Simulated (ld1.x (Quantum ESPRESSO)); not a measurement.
**A TM potential for actinium, from input to tests**

Aim: build the potential from the settings below, then test how well it stands in for the atom: other configurations, scattering, ghost states and the plane-wave cutoff that it needs.

The numbers are computed with ld1.x (Quantum ESPRESSO) 7.5 (PBE, scalar-relativistic, spin-unpolarised reference atom).

**1. Starting point**

The settings as typed:

```
element                 : actinium (Ac, Z = 89)
type                    : norm-conserving Troullier–Martins (Kleinman–Bylander form)
frozen core             : [Rn]
valence charge          : 3
reference configuration : 6d1.5 7s1.5 7p0
partial waves           : 7s (bound): rc 3.95 bohr; 6d (bound): rc 4.20 bohr; 5f channel at 0.35 Ry: rc 4.50 bohr; 7p (bound, empty): rc 3.50 bohr
local potential         : the p channel
core correction         : not asked for
```

**2. The generation run**

Ac.in

```
 &input
   title='Ac', zed=89., rel=1, dft='PBE', iswitch=3,
   config='[Rn] 5f-2 6d1.5 7s1.5 7p0',
   nld=4, rlderiv=4.90, eminld=-2.0, emaxld=5.0, deld=0.02
 /
 &inputp
   pseudotype=2, tm=.true., lloc=1,
   nlcc=.false.,
   file_pseudopw='Ac.UPF', file_wfcaegen='ae.wfc', file_wfcncgen='nc.wfc', file_beta='beta', file_chi='chi'
 /
4
7S  1  0   1.50   0.00  3.95  3.95  0.0
6D  3  2   1.50   0.00  4.20  4.20  0.0
5F  4  3  -2.00   0.35  4.50  4.50  0.0
7P  2  1   0.00   0.00  3.50  3.50  0.0
 &test
   configts(1)='6d1.5 7s1.5 7p0'
 /
```

Launch:

```bash
$ ld1.x < Ac.in > Ac.out
```

Output in Ac.out (without the banner and most projector matrices):

```text
     Program LD1 v.7.5
     --------------------------- All-electron run ----------------------------

     Ac
     scalar relativistic calculation

     atomic number is 89.00
     dft =PBE   lsd =0 sic =0 latt =0  beta=0.20 tr2=1.0E-14
     Exchange-correlation= PBE
                           (   1   4   3   4   0   0   0)
     mesh =1289 r(mesh) = 100.62127 a.u. xmin = -7.00 dx = 0.01250
     1 Ry =  13.60569312 eV, c = 137.03599908

     n l     nl                  e(Ry)          e(Ha)          e(eV)
     1 0     1S 1( 2.00)     -7873.4867     -3936.7433   -107124.2432
     2 0     2S 1( 2.00)     -1453.4608      -726.7304    -19775.3416
     2 1     2P 1( 6.00)     -1219.8938      -609.9469    -16597.5007
     3 0     3S 1( 2.00)      -362.4218      -181.2109     -4931.0002
     3 1     3P 1( 6.00)      -297.0448      -148.5224     -4041.5009
     4 0     4S 1( 2.00)       -90.0306       -45.0153     -1224.9288
     4 1     4P 1( 6.00)       -68.6585       -34.3292      -934.1459
     3 2     3D 1(10.00)      -237.5899      -118.7949     -3232.5752
     5 0     5S 1( 2.00)       -19.2825        -9.6412      -262.3511
     5 1     5P 1( 6.00)       -12.8402        -6.4201      -174.6999
     4 2     4D 1(10.00)       -46.2168       -23.1084      -628.8113
     6 0     6S 1( 2.00)        -2.9514        -1.4757       -40.1557
     5 2     5D 1(10.00)        -5.8572        -2.9286       -79.6910
     4 3     4F 1(14.00)       -22.0736       -11.0368      -300.3270
     6 1     6P 1( 6.00)        -1.4508        -0.7254       -19.7397
     6 2     6D 1( 1.50)        -0.1495        -0.0747        -2.0338
     7 0     7S 1( 1.50)        -0.2781        -0.1390        -3.7837
     7 1     7P 1( 0.00)        -0.0820        -0.0410        -1.1158

     final scf error:  3.8E-15 reached in  30 iterations

     Etot =  -51407.699073 Ry,  -25703.849536 Ha, -699437.377741 eV

     Ekin =   59735.274924 Ry,   29867.637462 Ha,  812739.819233 eV
     Encl = -129527.187922 Ry,  -64763.593961 Ha,-1762307.169949 eV
     Eh   =   19273.849327 Ry,    9636.924663 Ha,  262234.079242 eV
     Exc  =    -889.635402 Ry,    -444.817701 Ha,  -12104.106268 eV

     normalization and overlap integrals

     s(1S/1S) =  1.000000  <r> =   0.0143  <r2> =    0.0003  r(max) =   0.0086
     s(2S/2S) =  1.000000  <r> =   0.0602  <r2> =    0.0043  r(max) =   0.0510
     s(2P/2P) =  1.000000  <r> =   0.0556  <r2> =    0.0038  r(max) =   0.0428
     s(3S/3S) =  1.000000  <r> =   0.1552  <r2> =    0.0276  r(max) =   0.1439
     s(3P/3P) =  1.000000  <r> =   0.1588  <r2> =    0.0293  r(max) =   0.1457
     s(4S/4S) =  1.000000  <r> =   0.3376  <r2> =    0.1286  r(max) =   0.3203
     s(4P/4P) =  1.000000  <r> =   0.3625  <r2> =    0.1492  r(max) =   0.3409
     s(3D/3D) =  1.000000  <r> =   0.1442  <r2> =    0.0243  r(max) =   0.1193
     s(5S/5S) =  1.000000  <r> =   0.7140  <r2> =    0.5696  r(max) =   0.6780
     s(5P/5P) =  1.000000  <r> =   0.8047  <r2> =    0.7266  r(max) =   0.7493
     s(4D/4D) =  1.000000  <r> =   0.3773  <r2> =    0.1639  r(max) =   0.3452
     s(6S/6S) =  1.000000  <r> =   1.6007  <r2> =    2.8628  r(max) =   1.4533
     s(5D/5D) =  1.000000  <r> =   0.9606  <r2> =    1.0494  r(max) =   0.8597
     s(4F/4F) =  1.000000  <r> =   0.3787  <r2> =    0.1688  r(max) =   0.3009
     s(6P/6P) =  1.000000  <r> =   1.9801  <r2> =    4.4170  r(max) =   1.7531
     s(6D/6D) =  1.000000  <r> =   3.6342  <r2> =   15.8791  r(max) =   2.6815
     s(7S/7S) =  1.000000  <r> =   4.3889  <r2> =   21.7721  r(max) =   3.7579
     s(7P/7P) =  1.000000  <r> =   6.4899  <r2> =   48.2745  r(max) =   5.3327

     ------------------------ End of All-electron run ------------------------

     --------------------- Generating NC pseudopotential ---------------------

      Generating local pot.: lloc=1, matching radius rcloc =   3.5000

      Wfc   7S  rcut= 3.902  Using Troullier-Martins method

      Wfc   6D  rcut= 4.205  Using Troullier-Martins method

      Wfc   5F  rcut= 4.533  Using Troullier-Martins method

     ------------------- End of pseudopotential generation -------------------

     [... the all-electron block is printed once more ...]


     Computing logarithmic derivative in   4.91668
     Computing logarithmic derivative in   4.91668
     Computing the partial wave expansion
     R is outside the sphere for l=    0 j= 0.00
       no projector for channel:   1
     R is outside the sphere for l=    2 j= 0.00
     R is outside the sphere for l=    3 j= 0.00

     ---------------------- Testing the pseudopotential ----------------------

     Ac
     scalar relativistic calculation

     atomic number is 89.00   valence charge is  3.00
     dft =PBE   lsd =0 sic =0 latt =0  beta=0.20 tr2=1.0E-14
     mesh =1289 r(mesh) = 100.62127 xmin = -7.00 dx = 0.01250

     n l     nl             e AE (Ry)        e PS (Ry)    De AE-PS (Ry)
     3 2     6D   1( 1.50)       -0.14948       -0.14948        0.00000
     1 0     7S   1( 1.50)       -0.27809       -0.27810        0.00000
     2 1     7P   1( 0.00)       -0.08201       -0.08203        0.00002

     eps = 2.1E-15  iter =  6

     Etot =  -51407.699073 Ry,  -25703.849536 Ha, -699437.377741 eV
     Etotps =    -2.407727 Ry,      -1.203864 Ha,     -32.758799 eV

     Ekin =       1.699699 Ry,       0.849849 Ha,      23.125579 eV
     Encl =      -2.874269 Ry,      -1.437134 Ha,     -39.106417 eV
     Ehrt =       2.019760 Ry,       1.009880 Ha,      27.480241 eV
     Ecxc =      -0.868351 Ry,      -0.434176 Ha,     -11.814521 eV
     Epseu=      -2.384567 Ry,      -1.192283 Ha,     -32.443680 eV

     ---------------------- End of pseudopotential test ----------------------
```

Run time: 3.2 s. Hardware: 1 thread of Neoverse-V2, shared host. (Generation and the later configuration tests together.)

All-electron and pseudo partial waves u(r) = r·R(r), from the program's wave files:

```
r (bohr)    7p AE   7p PS
   0.225  -0.0529  0.0137
   0.450   0.0341  0.0492
   0.675   0.1106  0.0919
   0.900   0.0175  0.1255
   1.125  -0.1002  0.1400
   1.350  -0.1720  0.1363
   1.575  -0.1893  0.1227
   1.800  -0.1647  0.1083
   2.025  -0.1136  0.0990
   2.250  -0.0491  0.0981
   2.475   0.0201  0.1076
   2.700   0.0881  0.1296
   2.925   0.1518  0.1651
   3.150   0.2093  0.2113
   3.375   0.2599  0.2600
   3.600   0.3037  0.3037
   3.825   0.3405  0.3405
   4.050   0.3708  0.3708
   4.275   0.3949  0.3949
   4.500   0.4132  0.4132
   4.725   0.4263  0.4263
   4.950   0.4347  0.4347
   5.175   0.4390  0.4390
   5.400   0.4397  0.4397
   5.625   0.4373  0.4373
   5.850   0.4324  0.4324
```

**3. Transferability test**

Ac.test.in

```
 &input
   title='Ac', zed=89., rel=1, dft='PBE', iswitch=2,
   config='[Rn] 5f-2 6d1.5 7s1.5 7p0'
 /
 &test
   file_pseudo='Ac.UPF', nconf=8,
   configts(1)='6d1.5 7s1.5 7p0',
   configts(2)='6d1 7s2 7p0',
   configts(3)='6d1 7s1 7p0',
   configts(4)='6d1 7s0 7p0',
   configts(5)='6d2 7s0 7p0',
   configts(6)='6d1 7s0 7p2',
   configts(7)='6d1 7s1 7p1',
   configts(8)='6d1 7s0 7p1'
 /
```

Launch:

```bash
$ ld1.x < Ac.test.in > Ac.test.out
```

Ac.test.out, the pseudopotential blocks, each with the warnings that came before it:

```text
     ---------------------- Testing the pseudopotential ----------------------

     Ac
     scalar relativistic calculation

     atomic number is 89.00   valence charge is  3.00
     dft =PBE   lsd =0 sic =0 latt =0  beta=0.20 tr2=1.0E-14
     mesh =1289 r(mesh) = 100.62127 xmin = -7.00 dx = 0.01250

     n l     nl             e AE (Ry)        e PS (Ry)    De AE-PS (Ry)
     3 2     6D   1( 1.50)       -0.14948       -0.14948        0.00000
     1 0     7S   1( 1.50)       -0.27809       -0.27810        0.00000
     2 1     7P   1( 0.00)       -0.08201       -0.08203        0.00002

     eps = 1.4E-15  iter =  8

     Etot =  -51407.699073 Ry,  -25703.849536 Ha, -699437.377742 eV
     Etotps =    -2.407727 Ry,      -1.203864 Ha,     -32.758799 eV

     Ekin =       1.699699 Ry,       0.849849 Ha,      23.125579 eV
     Encl =      -2.874269 Ry,      -1.437134 Ha,     -39.106417 eV
     Ehrt =       2.019760 Ry,       1.009880 Ha,      27.480241 eV
     Ecxc =      -0.868351 Ry,      -0.434176 Ha,     -11.814521 eV
     Epseu=      -2.384567 Ry,      -1.192283 Ha,     -32.443680 eV

     ---------------------- End of pseudopotential test ----------------------

     ---------------------- Testing the pseudopotential ----------------------

     Ac
     [...]
     n l     nl             e AE (Ry)        e PS (Ry)    De AE-PS (Ry)
     3 2     6D   1( 1.00)       -0.16552       -0.16386       -0.00166
     1 0     7S   1( 2.00)       -0.28994       -0.29003        0.00009
     2 1     7P   1( 0.00)       -0.08705       -0.08742        0.00037

     eps = 5.1E-15  iter = 19

     Etot =  -51407.762214 Ry,  -25703.881107 Ha, -699438.236826 eV
     Etotps =    -2.471413 Ry,      -1.235707 Ha,     -33.625294 eV
     dEtot_ae =      -0.063142 Ry
     dEtot_ps =      -0.063686 Ry,   Delta E=       0.000545 Ry

     [...]
     ---------------------- End of pseudopotential test ----------------------

     ---------------------- Testing the pseudopotential ----------------------

     Ac
     [...]
     n l     nl             e AE (Ry)        e PS (Ry)    De AE-PS (Ry)
     3 2     6D   1( 1.00)       -0.54736       -0.54575       -0.00161
     1 0     7S   1( 1.00)       -0.63738       -0.63770        0.00033
     2 1     7P   1( 0.00)       -0.37786       -0.38625        0.00839  !

     eps = 2.5E-15  iter = 15

     Etot =  -51407.302175 Ry,  -25703.651087 Ha, -699431.977668 eV
     Etotps =    -2.010737 Ry,      -1.005368 Ha,     -27.357470 eV
     dEtot_ae =       0.396898 Ry
     dEtot_ps =       0.396990 Ry,   Delta E=      -0.000092 Ry

     [...]
     ---------------------- End of pseudopotential test ----------------------

     ---------------------- Testing the pseudopotential ----------------------

     Ac
     [...]
     n l     nl             e AE (Ry)        e PS (Ry)    De AE-PS (Ry)
     3 2     6D   1( 1.00)       -0.98186       -0.96760       -0.01426  !
     1 0     7S   1( 0.00)       -1.02311       -0.99949       -0.02362  !
     2 1     7P   1( 0.00)       -0.70823       -0.78419        0.07596  !

     eps = 2.3E-15  iter = 11

     Etot =  -51406.475331 Ry,  -25703.237666 Ha, -699420.727891 eV
     Etotps =    -1.190749 Ry,      -0.595374 Ha,     -16.200959 eV
     dEtot_ae =       1.223741 Ry
     dEtot_ps =       1.216979 Ry,   Delta E=       0.006763 Ry

     [...]
     ---------------------- End of pseudopotential test ----------------------

     ---------------------- Testing the pseudopotential ----------------------

     Ac
     [...]
     n l     nl             e AE (Ry)        e PS (Ry)    De AE-PS (Ry)
     3 2     6D   1( 2.00)       -0.49423       -0.49419       -0.00004
     1 0     7S   1( 0.00)       -0.59608       -0.58893       -0.00715  !
     2 1     7P   1( 0.00)       -0.35020       -0.34578       -0.00442

     eps = 9.3E-15  iter =  7

     Etot =  -51407.206475 Ry,  -25703.603238 Ha, -699430.675610 eV
     Etotps =    -1.917665 Ry,      -0.958833 Ha,     -26.091162 eV
     dEtot_ae =       0.492598 Ry
     dEtot_ps =       0.490062 Ry,   Delta E=       0.002535 Ry

     [...]
     ---------------------- End of pseudopotential test ----------------------

     ---------------------- Testing the pseudopotential ----------------------

     Ac
     [...]
     n l     nl             e AE (Ry)        e PS (Ry)    De AE-PS (Ry)
     3 2     6D   1( 1.00)       -0.29579       -0.21649       -0.07930  !
     1 0     7S   1( 0.00)       -0.39042       -0.34519       -0.04523  !
     2 1     7P   1( 2.00)       -0.16637       -0.15763       -0.00874  !

     eps = 5.2E-15  iter = 32

     Etot =  -51407.334222 Ry,  -25703.667111 Ha, -699432.413693 eV
     Etotps =    -2.075830 Ry,      -1.037915 Ha,     -28.243112 eV
     dEtot_ae =       0.364851 Ry
     dEtot_ps =       0.331897 Ry,   Delta E=       0.032954 Ry

     [...]
     ---------------------- End of pseudopotential test ----------------------

     Warning: convergence not achieved
     ---------------------- Testing the pseudopotential ----------------------

     Ac
     [...]
     n l     nl             e AE (Ry)        e PS (Ry)    De AE-PS (Ry)
     3 2     6D   1( 1.00)       -0.23470       -0.20861       -0.02609  !
     1 0     7S   1( 1.00)       -0.34470       -0.32995       -0.01476  !
     2 1     7P   1( 1.00)       -0.13029       -0.13109        0.00080

     eps = 8.9E-13  iter =201

     Etot =  -51407.553484 Ry,  -25703.776742 Ha, -699435.396902 eV
     Etotps =    -2.268380 Ry,      -1.134190 Ha,     -30.862877 eV
     dEtot_ae =       0.145589 Ry
     dEtot_ps =       0.139348 Ry,   Delta E=       0.006241 Ry

     [...]
     ---------------------- End of pseudopotential test ----------------------

     ---------------------- Testing the pseudopotential ----------------------

     Ac
     [...]
     n l     nl             e AE (Ry)        e PS (Ry)    De AE-PS (Ry)
     3 2     6D   1( 1.00)       -0.61364       -0.51129       -0.10234  !
     1 0     7S   1( 0.00)       -0.68941       -0.62521       -0.06421  !
     2 1     7P   1( 1.00)       -0.42600       -0.41729       -0.00871  !

     eps = 2.5E-15  iter = 22

     Etot =  -51407.040506 Ry,  -25703.520253 Ha, -699428.417490 eV
     Etotps =    -1.791873 Ry,      -0.895936 Ha,     -24.379673 eV
     dEtot_ae =       0.658566 Ry
     dEtot_ps =       0.615854 Ry,   Delta E=       0.042712 Ry

     [...]
     ---------------------- End of pseudopotential test ----------------------
```

Energies count from the reference configuration 6d1.5 7s1.5 7p0; the error is all-electron less pseudo. A star marks tests that logged a warning. The frozen-core shift comes from a second all-electron run, not shown, with the core orbitals held at their reference shape; it is that run's ΔE less the relaxed one.

| valence configuration | charge | ΔE all-electron (eV) | error AE − PS (meV) | frozen-core shift (meV) |
| --- | --- | --- | --- | --- |
| 6d1 7s2 7p0 | 0 | -0.859 | +7.4 | +0.7 |
| 6d1 7s1 7p0 | +1 | 5.400 | -1.3 | +19 |
| 6d1 7s0 7p0 | +2 | 16.650 | +92 | +108 |
| 6d2 7s0 7p0 | +1 | 6.702 | +34 | +8.2 |
| 6d1 7s0 7p2 | 0 | 4.964 | +448 | +47 |
| 6d1 7s1 7p1 * | 0 | 1.981 | +85 | +15 |
| 6d1 7s0 7p1 | +1 | 8.960 | +581 | +58 |

**4. Scattering by logarithmic derivatives**

Taken from the files of the generation run. The phase is arctan(r·u′/u) with u = r·R, unwrapped, with energies in Ry. A pole is an energy at which the radial function vanishes at the test radius. The pseudo phase is shifted by a multiple of π to meet the all-electron one at the reference energy. Levels narrower than the energy grid can be missing from the poles. The last column is the largest difference on the grid between −1 and +1 Ry.

| channel | radius (bohr) | reference (Ry) | poles AE | poles PS | window around the reference with phases within 0.05 rad (Ry) | largest difference near zero (rad) |
| --- | --- | --- | --- | --- | --- | --- |
| s | 4.92 | -0.28 | 0.12, 2.60 | 0.12, 2.49, 4.65 | below 3.1 | 0.002 |
| p | 4.92 | -0.08 | -1.45, 0.76, 3.50 | 0.22, 1.15, 4.20 | -1.4 to 0.0 | 3.046 |
| d | 4.92 | -0.15 | 0.01, 1.87, 4.92 | 0.02, 2.28 | below 0.4 | 0.763 |
| f | 4.92 | 0.35 | 0.07, 1.41, 3.71 | 0.16, 1.94 | 0.2 to 0.5 | 0.295 |

Phases (rad) along the scan:

```
E (Ry)    p AE     p PS    f AE    f PS
 -2.00   1.413   -1.726   1.433   1.433
 -1.52   1.352   -1.754   1.415   1.415
 -1.04  -1.792   -1.804   1.388   1.388
 -0.56  -1.913   -1.925   1.337   1.340
 -0.08  -2.795   -2.795   1.113   1.210
  0.40  -4.551   -7.408  -2.166  -2.162
  0.88  -4.747   -7.793  -4.363  -4.169
  1.36  -4.883   -7.890  -4.695  -4.591
  1.84  -5.417   -7.972  -4.843  -4.698
  2.32  -7.546   -8.134  -5.424  -4.760
  2.80  -7.759   -9.790  -7.621  -4.819
  3.28  -7.831  -10.811  -7.792  -4.913
  3.76  -7.878  -10.937  -7.860  -5.224
  4.24  -7.929  -11.001  -7.918  -7.168
  4.72  -8.020  -11.070  -8.023  -7.645
```

**5. Plane-wave convergence, by spherical Bessel functions**

This step uses the generator's waves and projectors in a separate script. Basis: spherical Bessel functions vanishing at 20 bohr, q² up to the cutoff; potential fixed at the reference.

All-electron valence levels (Ry): 7s -0.2781, 6d -0.1495, 7p -0.0820. The lowest levels of each channel (Ry) by cutoff; the last column sums, over occupied levels, occupation times the distance from the level at 400 Ry. A positive value at high cutoff is not a bound level.

```
cutoff (Ry)     s #1     s #2     d #1    f #1     p #1  Σ f·Δε (mRy)
          8  -3.1802  -0.2780  -0.1490  0.0864  -0.0789           0.9
         10  -3.2358  -0.2780  -0.1494  0.0864  -0.0801           0.2
         12  -3.2663  -0.2780  -0.1495  0.0863  -0.0805           0.1
        400  -3.2971  -0.2781  -0.1495  0.0844  -0.0819           0.0
```

The sum stays within 10 mRy from 8 Ry and within 1 mRy from 8 Ry. The sum leaves out empty levels, which can need more. Ghost test: ghost state, bound below the all-electron valence or empty levels of the same l: s at -44.9 eV.

**6. Outcome**

```
                                                quantity                      value
               cutoffs for 10 and 1 mRy, occupied levels              8 Ry and 8 Ry
                                            bound ghosts             s at -44.86 eV
                            largest test error (AE − PS)  +581 meV, for 6d1 7s0 7p1
largest phase difference near zero energy, channels read                  3.046 rad
```

**Reading.** It has a bound ghost (s), a state that the atom doesn't have, and that rules the file out. By total energies transferability is poor: the largest error is 581 meV on 9.0 eV, for 6d1 7s0 7p1. Freezing the core alone would shift it much less, so the error comes from the pseudisation. It counts as soft on the atom at that tolerance, with 8 Ry needed at the looser tolerance. Of the channels read, p scatters worst near zero energy, by up to 3.05 rad. A step near π is an extra or missing state, not a misfit of shape. The pseudo curves have a pole with no partner nearby in the atom's: p at 0.22 Ry. At positive energy that is a spurious or a displaced resonance.
